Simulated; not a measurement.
# PbS (puckered monolayer (GeS type), one sheet): maximally localised Wannier functions

Where do the localised orbitals of PbS (puckered monolayer (GeS type), one sheet) sit, how far are they spread, and how do the settings change that? The runs, in order: PBE, anion s p, 4×4×1; PBE, anion s p, 6×6×1; PBE, anion p, 4×4×1; PBE, all s p, disentangled, 4×4×1; r2SCAN, anion s p, 4×4×1; r2SCAN, anion p, 4×4×1 (level, trial orbitals, Wannier mesh).

Method: plane waves, PAW.

6 further runs of the same task are left out: 6 that didn't finish.

## (1) The structure to begin with

The structure is orthorhombic, space group Pmn2_1 (No. 31). The conventional cell has a = 4.216 Å, b = 28.867 Å, c = 4.217 Å, α = 90.00°, β = 90.00°, γ = 90.00°. Pb (site symmetry m) has 5 S at 2.66 to 3.00 Å as nearest neighbours. Around S (site symmetry m) lie 5 Pb at 2.66 to 3.00 Å.

Coordinates:

```
CELL_PARAMETERS angstrom
4.21695 0.00000 0.00000
0.00000 4.21588 0.00000
0.00000 0.00000 28.86704
ATOMIC_POSITIONS crystal
Pb 0.05112 0.00000 0.37867
S 0.54888 0.50000 0.37161
Pb 0.55112 0.50000 0.27952
S 0.04888 0.00000 0.28658
```

Cell and atoms come from an earlier r2SCAN relaxation. The cell holds one sheet and vacuum, and is periodic in the plane alone; ε, where given, is a mean over the whole height of the cell, so ε₂ and ε₁ − 1 scale inversely with that height and aren't the sheet's own values. No run includes spin-orbit coupling, which matters for Pb.

## (2) PBE, anion s p, 4×4×1

The input, input.yaml:

```yaml
crystal:
  lattice:
    - [4.2169524695, 0.0, 0.0]
    - [0.0, 4.2158818246, 0.0]
    - [0.0, 0.0, 28.8670375036]
  atoms:
    - { symbol: Pb, position: [0.0511198776, 0.0, 0.3786676963] }
    - { symbol: S, position: [0.5488801224, 0.5, 0.3716141911] }
    - { symbol: Pb, position: [0.5511198776, 0.5, 0.2795224625] }
    - { symbol: S, position: [0.0488801224, 0.0, 0.2865759677] }
  periodic: [true, true, false]
kpoints:
  mp_grid: { grid: [6, 6, 1] }
  band_path:
    path: [[0, 0, 0], [0.5, 0, 0], [0.5, 0.5, 0], [0, 0.5, 0], [0, 0, 0]]
    npoints: 10
hamiltonian:
  xc: pbe
scf:
  occupations: { method: fixed }
  n_extra_bands: 6
output:
  forces: false
  stress: false
  eigenvalues: true
  wannier:
    kmesh: [4, 4, 1]
    projections: [{ species: S, l: s, shell: 3 }, { species: S, l: p, shell: 3 }]
    minimise: true
    write_hr: true
    conv_tol: 1.0e-08
    max_iter: 3000
```

Command:

```console
$ dft run input.yaml --threads 4 --pin off --max-ram 5529MiB --backend cpu --events-out ev --progress --plain --runs-dir out
```

Further steps of the session: PBE, anion s p, 6×6×1; PBE, anion p, 4×4×1; PBE, all s p, disentangled, 4×4×1; r2SCAN, anion s p, 4×4×1; r2SCAN, anion p, 4×4×1.

Q: Predict the results of all the runs planned. Wanted: total spread, PBE, anion s p, 4×4×1; total spread, PBE, anion s p, 6×6×1; total spread, PBE, anion p, 4×4×1; total spread, PBE, all s p, disentangled, 4×4×1; total spread, r2SCAN, anion s p, 4×4×1; total spread, r2SCAN, anion p, 4×4×1; centres of the first set.

The runs gave:

```
                                       quantity                                 value
            total spread, PBE, anion s p, 4×4×1             24.61 Å² over 8 functions
            total spread, PBE, anion s p, 6×6×1             26.23 Å² over 8 functions
              total spread, PBE, anion p, 4×4×1             22.81 Å² over 6 functions
total spread, PBE, all s p, disentangled, 4×4×1            28.66 Å² over 16 functions
         total spread, r2SCAN, anion s p, 4×4×1             23.95 Å² over 8 functions
           total spread, r2SCAN, anion p, 4×4×1             22.24 Å² over 6 functions
                       centres of the first set  0.46 to 0.94 Å from the nearest atom
```

**Reading.** With PBE, anion s p, 4×4×1 the 8 functions move off the atoms, with a mean spread of 3.08 Å²; 92 % of the total is gauge invariant. The total spread goes from 24.61 Å² on 4×4×1 to 26.23 Å² on 6×6×1: finite differences in k understate it on coarse meshes, while the largest miss of a band goes from 0.12 to 0.05 eV. On one set and mesh the functional gives 24.61 (PBE), 23.95 (r2SCAN) Å². The disentangled models miss some band by up to 0.4 eV, which may lie outside their frozen windows.

Timing: 6 timed runs behind this (inputs of 4 atoms) took 27 s to 2.9 min of wall time each (median 45 s), on 4 threads of Arm Neoverse N1. The hosts were shared, and the program was a development build.
